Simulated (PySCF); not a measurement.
**C3H8BFS: core binding energies at several levels of theory**

How much do the core binding energies of C3H8BFS (`FC[S@@+]1[BH2-]CC1`) depend on the level of theory, and what does each level cost?

Computed with PySCF 2.14.0, with density-fitted response routines of our own, on a single molecule in the gas phase. Atoms are numbered from 0 throughout.

**1. The molecule as given**

14 atoms, charge 0, multiplicity 1; geometry from: GFN2-xTB. The atoms were then displaced at random by about 0.01 Å, so the start is not that level's minimum.

Bonds of the start (Å): F0–C1 1.36, C1–S2 1.84, S2–B3 2.05, B3–C4 1.62, C4–C5 1.52, C5–S2 1.84, C1–H6 1.10, C1–H7 1.09, B3–H8 1.17, B3–H9 1.20, C4–H10 1.10, C4–H11 1.11, C5–H12 1.11, C5–H13 1.08.

**2. Relaxing the molecule at PBE0-D3(BJ)/def2-SVP**

Job settings and geometry (Å):

```
{"job": {"xc": "PBE0", "basis": "def2-SVP", "d3": "d3bj", "grid": 1, "shake": 0.01, "kind": "geom"}, "charge": 0, "multiplicity": 1}
F      2.655310     0.314870    -0.872560
C      1.757790    -0.568500    -0.358350
S      0.147330    -0.501520    -1.253170
B     -1.034750    -0.987720     0.351870
C     -1.027840     0.575290     0.764860
C     -0.483230     1.081360    -0.557980
H      2.193770    -1.564310    -0.492450
H      1.631020    -0.320810     0.693220
H     -0.476550    -1.774580     1.019780
H     -2.061290    -1.366870    -0.149060
H     -1.986270     1.046550     1.028550
H     -0.333170     0.819550     1.596660
H     -1.288580     1.408040    -1.251850
H      0.299320     1.823580    -0.527290
```

Run with:

```console
$ OMP_NUM_THREADS=1 python probes_run.py task.json out
```

The driver reads the jobs from task.json and runs them one after another.

Standard output:

```text
step   0  E = -641.26742047  max force = 0.017712
step   1  E = -641.27139243  max force = 0.005817
step   2  E = -641.27195457  max force = 0.002403
step   3  E = -641.27208339  max force = 0.001266
step   4  E = -641.27212002  max force = 0.000665
step   5  E = -641.27214175  max force = 0.000422
step   6  E = -641.27216019  max force = 0.000511
step   7  E = -641.27217409  max force = 0.000550
step   8  E = -641.27217983  max force = 0.000418
optimisation converged
```

Run time: 37 s. Hardware: 1 thread of Intel Xeon 6975P-C, shared host; peak memory 0.51 GiB.

Relaxation path:

```
step  energy from step 0 (eV)  largest force component (eV/Å)
   0                   0.0000                          0.9108
   1                  -0.1081                          0.2991
   2                  -0.1234                          0.1236
   3                  -0.1269                          0.0651
   4                  -0.1279                          0.0342
   5                  -0.1285                          0.0217
   6                  -0.1290                          0.0263
   7                  -0.1294                          0.0283
   8                  -0.1295                          0.0215
```

Distances of close pairs at the start and the end, largest changes first:

```csv
bond,before (Å),after (Å),change (Å)
S2–B3,2.052,2.151,+0.099
B3–H8,1.173,1.217,+0.044
C1–S2,1.844,1.810,-0.034
C5–H13,1.079,1.101,+0.022
B3–H9,1.204,1.216,+0.013
C1–H7,1.088,1.101,+0.013
C5–H12,1.112,1.100,-0.012
C4–H11,1.111,1.102,-0.009
```

The next job starts from the end point, and lists it.

```
                         at the end point                value
  point group (found at 0.08 Å tolerance)                   C1
rotational constants (GHz, main isotopes)  4.944, 1.961, 1.853
                        dipole moment (D)                 1.55
```

**3. Core holes by ΔSCF: SCAN, X2C**

Job settings and geometry (Å):

```
{"job": {"kind": "xps"}, "charge": 0, "multiplicity": 1}
F      2.728560     0.629744    -0.389714
C      1.861739    -0.308745     0.063970
S      0.514990    -0.584660    -1.113477
B     -1.022657    -1.084566     0.305045
C     -1.181319     0.519147     0.497705
C     -0.494240     0.926378    -0.798473
H      2.369386    -1.280080     0.176157
H      1.438725     0.006809     1.029779
H     -0.507137    -1.786450     1.155751
H     -1.834364    -1.628536    -0.419415
H     -2.214020     0.893423     0.569820
H     -0.636102     0.911390     1.370768
H     -1.181632     0.971971    -1.655885
H      0.145154     1.822962    -0.814857
```

Level: delta-SCF UKS SCAN, pcX-2 on the ionised atom, pcseg-1 elsewhere, spin-free X2C.

Standard output:

```text
ground state, core basis on atom 0 (F), 159 functions
  cycle   1  E = -642.92047192  |g| = 6.44e-01
  cycle   2  E = -642.77866372  |g| = 1.09e+00
  cycle   3  E = -643.00492961  |g| = 1.09e-01
  cycle   4  E = -643.00726882  |g| = 4.76e-02
  cycle   5  E = -643.00780802  |g| = 1.12e-02
  cycle   6  E = -643.00783738  |g| = 4.19e-03
  cycle   7  E = -643.00784443  |g| = 1.58e-03
  cycle   8  E = -643.00784133  |g| = 4.21e-04
  E(ground) = -643.02756512 Eh
hole in F 1s of atom 0
  cycle   1  E = -616.63221186  |g| = 2.58e+00
  cycle   2  E = -614.92705781  |g| = 2.61e+00
  cycle   3  E = -616.68584698  |g| = 1.14e+00
  cycle   4  E = -617.46131737  |g| = 3.72e-01
  cycle   5  E = -617.51768641  |g| = 1.35e-01
  cycle   6  E = -617.52511394  |g| = 7.16e-02
  cycle   7  E = -617.52793376  |g| = 6.92e-03
  cycle   8  E = -617.52795388  |g| = 4.10e-03
  cycle   9  E = -617.52796145  |g| = 1.29e-03
  cycle  10  E = -617.52796308  |g| = 3.77e-04
  E(ion) = -617.55425539 Eh   <S^2> = 0.7574   hole on atom = 1.000   binding energy = 693.164 eV
ground state, core basis on atom 1 (C), 159 functions
  cycle   1  E = -642.96593577  |g| = 8.90e-02
  cycle   2  E = -642.96441445  |g| = 1.20e-01
  cycle   3  E = -642.96660441  |g| = 2.09e-02
  cycle   4  E = -642.96667396  |g| = 5.28e-03
  cycle   5  E = -642.96667803  |g| = 1.10e-03
  cycle   6  E = -642.96667853  |g| = 2.39e-04
  E(ground) = -642.98429194 Eh
hole in C 1s of atom 1
  cycle   1  E = -631.59194231  |g| = 1.50e+00
  cycle   2  E = -626.96321658  |g| = 3.04e+00
  cycle   3  E = -631.58465652  |g| = 1.03e+00
  cycle   4  E = -632.06565521  |g| = 4.90e-01
  cycle   5  E = -632.14659205  |g| = 1.78e-01
  cycle   6  E = -632.15729629  |g| = 6.30e-02
  cycle   7  E = -632.15909607  |g| = 1.60e-02
  cycle   8  E = -632.15921477  |g| = 9.27e-03
  cycle   9  E = -632.15927209  |g| = 2.90e-03
  cycle  10  E = -632.15927987  |g| = 1.68e-03
  cycle  11  E = -632.15928323  |g| = 9.48e-04
  cycle  12  E = -632.15928283  |g| = 3.93e-04
  E(ion) = -632.17860711 Eh   <S^2> = 0.7785   hole on atom = 1.000   binding energy = 294.038 eV
ground state, core basis on atom 2 (S), 170 functions
  cycle   1  E = -643.11346013  |g| = 4.05e-01
  cycle   2  E = -643.11324077  |g| = 4.75e-02
  cycle   3  E = -643.11226774  |g| = 7.61e-02
  cycle   4  E = -643.11381606  |g| = 6.48e-03
  cycle   5  E = -643.11382239  |g| = 3.62e-03
  cycle   6  E = -643.11382531  |g| = 4.31e-04
  E(ground) = -643.11782663 Eh
hole in S 1s of atom 2
  cycle   1  E = -550.83091402  |g| = 5.08e+00
  cycle   2  E = -550.09003117  |g| = 2.61e+00
  cycle   3  E = -549.96685704  |g| = 1.78e+00
  cycle   4  E = -551.99079339  |g| = 3.56e-01
  cycle   5  E = -552.02758794  |g| = 2.41e-01
  cycle   6  E = -552.05460394  |g| = 5.20e-02
  cycle   7  E = -552.05551727  |g| = 2.57e-02
  cycle   8  E = -552.05584330  |g| = 6.90e-03
  cycle   9  E = -552.05586149  |g| = 3.36e-03
  cycle  10  E = -552.05586599  |g| = 8.80e-04
  cycle  11  E = -552.05586723  |g| = 2.00e-04
  E(ion) = -552.05166520 Eh   <S^2> = 0.7516   hole on atom = 1.000   binding energy = 2478.036 eV
hole in S 2p of atom 2
  cycle   1  E = -636.39066877  |g| = 1.53e+00
  cycle   2  E = -635.63652639  |g| = 1.72e+00
  cycle   3  E = -636.66801555  |g| = 5.51e-01
  cycle   4  E = -636.82519477  |g| = 2.01e-01
  cycle   5  E = -636.83465623  |g| = 1.20e-01
  cycle   6  E = -636.84045100  |g| = 2.40e-02
  cycle   7  E = -636.84064842  |g| = 1.22e-02
  cycle   8  E = -636.84072018  |g| = 2.00e-03
  cycle   9  E = -636.84072243  |g| = 1.63e-03
  cycle  10  E = -636.84072392  |g| = 6.08e-04
  cycle  11  E = -636.84072471  |g| = 1.78e-04
  E(ion) = -636.85227733 Eh   <S^2> = 0.7539   hole on atom = 1.001   binding energy = 170.494 eV
  2p3/2 = 170.220 eV   2p1/2 = 171.463 eV
ground state, core basis on atom 3 (B), 159 functions
  cycle   1  E = -642.95394792  |g| = 5.52e-02
  cycle   2  E = -642.95355696  |g| = 4.99e-02
  cycle   3  E = -642.95417672  |g| = 1.90e-02
  cycle   4  E = -642.95427399  |g| = 4.84e-03
  cycle   5  E = -642.95428141  |g| = 8.61e-04
  cycle   6  E = -642.95427959  |g| = 2.75e-04
  E(ground) = -642.97398809 Eh
hole in B 1s of atom 3
  cycle   1  E = -635.37492403  |g| = 1.17e+00
  cycle   2  E = -634.20213641  |g| = 1.77e+00
  cycle   3  E = -635.68618495  |g| = 4.25e-01
  cycle   4  E = -635.75616083  |g| = 2.70e-01
  cycle   5  E = -635.79880956  |g| = 6.29e-02
  cycle   6  E = -635.80077275  |g| = 2.63e-02
  cycle   7  E = -635.80115054  |g| = 1.17e-02
  cycle   8  E = -635.80123776  |g| = 6.12e-03
  cycle   9  E = -635.80126838  |g| = 3.52e-03
  cycle  10  E = -635.80128689  |g| = 2.12e-03
  cycle  11  E = -635.80129446  |g| = 7.76e-04
  cycle  12  E = -635.80129512  |g| = 3.46e-04
  E(ion) = -635.82190833 Eh   <S^2> = 0.7991   hole on atom = 1.000   binding energy = 194.618 eV
ground state, core basis on atom 4 (C), 159 functions
  cycle   1  E = -642.96232244  |g| = 5.78e-02
  cycle   2  E = -642.96224990  |g| = 2.30e-02
  cycle   3  E = -642.96223770  |g| = 2.37e-02
  cycle   4  E = -642.96240785  |g| = 2.08e-03
  cycle   5  E = -642.96240837  |g| = 5.65e-04
  cycle   6  E = -642.96240941  |g| = 1.04e-04
  E(ground) = -642.98011550 Eh
hole in C 1s of atom 4
  cycle   1  E = -631.73444176  |g| = 1.51e+00
  cycle   2  E = -631.01069718  |g| = 1.85e+00
  cycle   3  E = -632.24624918  |g| = 3.53e-01
  cycle   4  E = -632.28328229  |g| = 1.79e-01
  cycle   5  E = -632.30156211  |g| = 5.66e-02
  cycle   6  E = -632.30319092  |g| = 1.15e-02
  cycle   7  E = -632.30323028  |g| = 8.86e-03
  cycle   8  E = -632.30326686  |g| = 2.12e-03
  cycle   9  E = -632.30326979  |g| = 1.38e-03
  cycle  10  E = -632.30327169  |g| = 6.57e-04
  cycle  11  E = -632.30327182  |g| = 1.51e-04
  E(ion) = -632.32069946 Eh   <S^2> = 0.7689   hole on atom = 1.000   binding energy = 290.057 eV
ground state, core basis on atom 5 (C), 159 functions
  cycle   1  E = -642.96331968  |g| = 5.87e-02
  cycle   2  E = -642.96325532  |g| = 2.58e-02
  cycle   3  E = -642.96328563  |g| = 2.34e-02
  cycle   4  E = -642.96341685  |g| = 3.64e-03
  cycle   5  E = -642.96342090  |g| = 6.55e-04
  cycle   6  E = -642.96342124  |g| = 1.04e-04
  E(ground) = -642.98139680 Eh
hole in C 1s of atom 5
  cycle   1  E = -631.66314605  |g| = 1.51e+00
  cycle   2  E = -630.46488053  |g| = 2.11e+00
  cycle   3  E = -632.15388294  |g| = 4.30e-01
  cycle   4  E = -632.22161591  |g| = 1.98e-01
  cycle   5  E = -632.24053734  |g| = 6.85e-02
  cycle   6  E = -632.24274914  |g| = 1.60e-02
  cycle   7  E = -632.24290595  |g| = 7.20e-03
  cycle   8  E = -632.24294605  |g| = 4.19e-03
  cycle   9  E = -632.24295930  |g| = 2.40e-03
  cycle  10  E = -632.24296694  |g| = 1.10e-03
  cycle  11  E = -632.24296765  |g| = 3.83e-04
  E(ion) = -632.26154217 Eh   <S^2> = 0.7829   hole on atom = 1.000   binding energy = 291.702 eV
```

Run time: 34 s. Hardware: 1 thread of Intel Xeon 6975P-C, shared host; peak memory 0.69 GiB.

Binding energies by hole, beside the orbital energy of the ground state; the difference holds orbital relaxation and, for a density functional, its self-interaction error:

| hole | stands for | environment | ΔSCF (eV; 2p as the shell's mean) | −ε (eV) | ⟨S²⟩ |
| --- | --- | --- | --- | --- | --- |
| F1s on F0 | F0 | fluorine on an sp3 carbon | 693.16 | 667.3 | 0.757 |
| C1s on C1 | C1 | sp3 CH2 bonded to F and S | 294.04 | 277.2 | 0.778 |
| S1s on S2 | S2 | sulfur bonded to 2 C, B, in a 4-membered ring | 2478.04 | 2416.2 | 0.752 |
| S2p on S2 | S2 | sulfur bonded to 2 C, B, in a 4-membered ring | 170.63 | 159.2 | 0.754 |
| B1s on B3 | B3 | boron bonded to C, S, 2 H, in a 4-membered ring | 194.62 | 179.3 | 0.799 |
| C1s on C4 | C4 | sp3 CH2 bonded to B | 290.06 | 273.2 | 0.769 |
| C1s on C5 | C5 | sp3 CH2 bonded to S | 291.70 | 275.1 | 0.783 |

With the spin-orbit splitting: S2 2p3/2 170.22, 2p1/2 171.46 eV. The table gives each 2p level as the mean over the whole 2p shell (two parts 2p3/2, one part 2p1/2), which differs a little from the single hole in the log.

**4. Core holes by ΔSCF: B3LYP, X2C**

Same as in step 3 but for these lines:

```diff
@@ -1,2 +1,2 @@
-{"job": {"kind": "xps"}, "charge": 0, "multiplicity": 1}
+{"job": {"kind": "xps", "xc": "B3LYP"}, "charge": 0, "multiplicity": 1}
 F      2.728560     0.629744    -0.389714
```

With the program's defaults for keys left out, this is: delta-SCF UKS B3LYP, pcX-2 on the ionised atom, pcseg-1 elsewhere, spin-free X2C.

Standard output:

```text
ground state, core basis on atom 0 (F), 159 functions
  cycle   1  E = -643.04573059  |g| = 5.93e-01
  cycle   2  E = -642.96943575  |g| = 9.04e-01
  cycle   3  E = -643.11786203  |g| = 7.33e-02
  cycle   4  E = -643.11877032  |g| = 3.58e-02
  cycle   5  E = -643.11907699  |g| = 6.65e-03
  cycle   6  E = -643.11908823  |g| = 1.80e-03
  cycle   7  E = -643.11909010  |g| = 5.32e-04
  cycle   8  E = -643.11908823  |g| = 1.24e-04
  E(ground) = -643.11879934 Eh
hole in F 1s of atom 0
  cycle   1  E = -616.75471533  |g| = 2.60e+00
  cycle   2  E = -615.66330901  |g| = 2.53e+00
  cycle   3  E = -617.21997629  |g| = 8.50e-01
  cycle   4  E = -617.58286866  |g| = 3.83e-01
  cycle   5  E = -617.65457317  |g| = 7.72e-02
  cycle   6  E = -617.65676642  |g| = 4.01e-02
  cycle   7  E = -617.65767263  |g| = 4.90e-03
  cycle   8  E = -617.65768215  |g| = 2.69e-03
  cycle   9  E = -617.65768614  |g| = 5.06e-04
  cycle  10  E = -617.65768684  |g| = 1.64e-04
  E(ion) = -617.65732394 Eh   <S^2> = 0.7551   hole on atom = 1.000   binding energy = 692.842 eV
ground state, core basis on atom 1 (C), 159 functions
  cycle   1  E = -643.07137697  |g| = 6.91e-02
  cycle   2  E = -643.07058838  |g| = 8.92e-02
  cycle   3  E = -643.07188907  |g| = 1.07e-02
  cycle   4  E = -643.07190790  |g| = 1.95e-03
  cycle   5  E = -643.07190818  |g| = 3.64e-04
  E(ground) = -643.07145410 Eh
hole in C 1s of atom 1
  cycle   1  E = -631.70347705  |g| = 1.51e+00
  cycle   2  E = -628.05264118  |g| = 2.83e+00
  cycle   3  E = -631.87111642  |g| = 8.81e-01
  cycle   4  E = -632.20345649  |g| = 4.05e-01
  cycle   5  E = -632.25893623  |g| = 1.25e-01
  cycle   6  E = -632.26378591  |g| = 4.31e-02
  cycle   7  E = -632.26464097  |g| = 8.57e-03
  cycle   8  E = -632.26467895  |g| = 4.12e-03
  cycle   9  E = -632.26469111  |g| = 1.17e-03
  cycle  10  E = -632.26469208  |g| = 6.28e-04
  cycle  11  E = -632.26469138  |g| = 2.44e-04
  E(ion) = -632.26437587 Eh   <S^2> = 0.7634   hole on atom = 1.000   binding energy = 294.076 eV
ground state, core basis on atom 2 (S), 170 functions
  cycle   1  E = -643.20648278  |g| = 2.23e-01
  cycle   2  E = -643.20653525  |g| = 4.41e-02
  cycle   3  E = -643.20650909  |g| = 3.63e-02
  cycle   4  E = -643.20675757  |g| = 7.71e-03
  cycle   5  E = -643.20676969  |g| = 1.67e-03
  cycle   6  E = -643.20677066  |g| = 2.19e-04
  E(ground) = -643.20660391 Eh
hole in S 1s of atom 2
  cycle   1  E = -551.00535459  |g| = 5.14e+00
  cycle   2  E = -550.99865268  |g| = 2.37e+00
  cycle   3  E = -551.49941584  |g| = 1.18e+00
  cycle   4  E = -552.16246783  |g| = 3.43e-01
  cycle   5  E = -552.20980315  |g| = 1.50e-01
  cycle   6  E = -552.21820261  |g| = 2.67e-02
  cycle   7  E = -552.21841228  |g| = 1.44e-02
  cycle   8  E = -552.21850766  |g| = 1.49e-03
  cycle   9  E = -552.21850844  |g| = 6.91e-04
  cycle  10  E = -552.21850844  |g| = 2.14e-04
  E(ion) = -552.21828988 Eh   <S^2> = 0.7517   hole on atom = 1.000   binding energy = 2475.918 eV
hole in S 2p of atom 2
  cycle   1  E = -636.51183743  |g| = 1.53e+00
  cycle   2  E = -636.23678625  |g| = 1.43e+00
  cycle   3  E = -636.88684089  |g| = 3.51e-01
  cycle   4  E = -636.94288305  |g| = 1.44e-01
  cycle   5  E = -636.94905578  |g| = 5.89e-02
  cycle   6  E = -636.95048769  |g| = 9.53e-03
  cycle   7  E = -636.95053068  |g| = 1.69e-03
  cycle   8  E = -636.95053327  |g| = 4.21e-04
  E(ion) = -636.95031840 Eh   <S^2> = 0.7521   hole on atom = 1.001   binding energy = 170.242 eV
  2p3/2 = 169.925 eV   2p1/2 = 171.152 eV
ground state, core basis on atom 3 (B), 159 functions
  cycle   1  E = -643.06212719  |g| = 3.35e-02
  cycle   2  E = -643.06212077  |g| = 1.45e-02
  cycle   3  E = -643.06213911  |g| = 1.21e-02
  cycle   4  E = -643.06217703  |g| = 1.35e-03
  cycle   5  E = -643.06217731  |g| = 3.94e-04
  E(ground) = -643.06180122 Eh
hole in B 1s of atom 3
  cycle   1  E = -635.46651861  |g| = 1.17e+00
  cycle   2  E = -634.57053481  |g| = 1.65e+00
  cycle   3  E = -635.81682730  |g| = 3.61e-01
  cycle   4  E = -635.87808312  |g| = 1.85e-01
  cycle   5  E = -635.89892897  |g| = 4.11e-02
  cycle   6  E = -635.89980701  |g| = 1.52e-02
  cycle   7  E = -635.89993160  |g| = 3.92e-03
  cycle   8  E = -635.89994672  |g| = 1.98e-03
  cycle   9  E = -635.89995429  |g| = 1.20e-03
  cycle  10  E = -635.89995722  |g| = 5.62e-04
  cycle  11  E = -635.89995802  |g| = 1.62e-04
  E(ion) = -635.89959443 Eh   <S^2> = 0.7687   hole on atom = 1.000   binding energy = 194.894 eV
ground state, core basis on atom 4 (C), 159 functions
  cycle   1  E = -643.06794004  |g| = 4.23e-02
  cycle   2  E = -643.06790652  |g| = 1.79e-02
  cycle   3  E = -643.06791715  |g| = 1.65e-02
  cycle   4  E = -643.06798778  |g| = 1.52e-03
  cycle   5  E = -643.06798927  |g| = 2.75e-04
  E(ground) = -643.06765829 Eh
hole in C 1s of atom 4
  cycle   1  E = -631.84443295  |g| = 1.52e+00
  cycle   2  E = -631.28381728  |g| = 1.77e+00
  cycle   3  E = -632.37277623  |g| = 2.76e-01
  cycle   4  E = -632.40145005  |g| = 9.10e-02
  cycle   5  E = -632.40599175  |g| = 3.12e-02
  cycle   6  E = -632.40652404  |g| = 6.16e-03
  cycle   7  E = -632.40654203  |g| = 2.33e-03
  cycle   8  E = -632.40654736  |g| = 8.22e-04
  cycle   9  E = -632.40654826  |g| = 5.79e-04
  cycle  10  E = -632.40654813  |g| = 1.41e-04
  E(ion) = -632.40622053 Eh   <S^2> = 0.7600   hole on atom = 1.000   binding energy = 290.112 eV
ground state, core basis on atom 5 (C), 159 functions
  cycle   1  E = -643.06873326  |g| = 4.27e-02
  cycle   2  E = -643.06869483  |g| = 1.96e-02
  cycle   3  E = -643.06871140  |g| = 1.76e-02
  cycle   4  E = -643.06878723  |g| = 1.64e-03
  cycle   5  E = -643.06878892  |g| = 3.17e-04
  E(ground) = -643.06872518 Eh
hole in C 1s of atom 5
  cycle   1  E = -631.77492386  |g| = 1.52e+00
  cycle   2  E = -630.86942406  |g| = 1.99e+00
  cycle   3  E = -632.29449164  |g| = 3.37e-01
  cycle   4  E = -632.33922764  |g| = 1.21e-01
  cycle   5  E = -632.34661041  |g| = 3.71e-02
  cycle   6  E = -632.34730488  |g| = 9.20e-03
  cycle   7  E = -632.34734193  |g| = 3.28e-03
  cycle   8  E = -632.34734828  |g| = 1.54e-03
  cycle   9  E = -632.34735171  |g| = 6.07e-04
  cycle  10  E = -632.34735198  |g| = 2.65e-04
  E(ion) = -632.34715461 Eh   <S^2> = 0.7645   hole on atom = 1.000   binding energy = 291.749 eV
```

It took 40 s on 1 thread of Intel Xeon 6975P-C, shared host; peak memory 0.74 GiB.

Binding energies by hole, beside the orbital energy of the ground state; the difference holds orbital relaxation and, for a density functional, its self-interaction error:

```
     hole  stands for                                      environment  ΔSCF (eV; 2p as the shell's mean)  −ε (eV)   ⟨S²⟩
F1s on F0          F0                        fluorine on an sp3 carbon                             692.84    672.7  0.755
C1s on C1          C1                        sp3 CH2 bonded to F and S                             294.08    280.4  0.763
S1s on S2          S2    sulfur bonded to 2 C, B, in a 4-membered ring                            2475.92   2426.3  0.752
S2p on S2          S2    sulfur bonded to 2 C, B, in a 4-membered ring                             170.33    161.5  0.752
B1s on B3          B3  boron bonded to C, S, 2 H, in a 4-membered ring                             194.89    183.0  0.769
C1s on C4          C4                              sp3 CH2 bonded to B                             290.11    276.5  0.760
C1s on C5          C5                              sp3 CH2 bonded to S                             291.75    278.4  0.764
```

With the spin-orbit splitting: S2 2p3/2 169.92, 2p1/2 171.15 eV. The table gives each 2p level as the mean over the whole 2p shell (two parts 2p3/2, one part 2p1/2), which differs a little from the single hole in the log.

(Continued in part 2 of 4.)
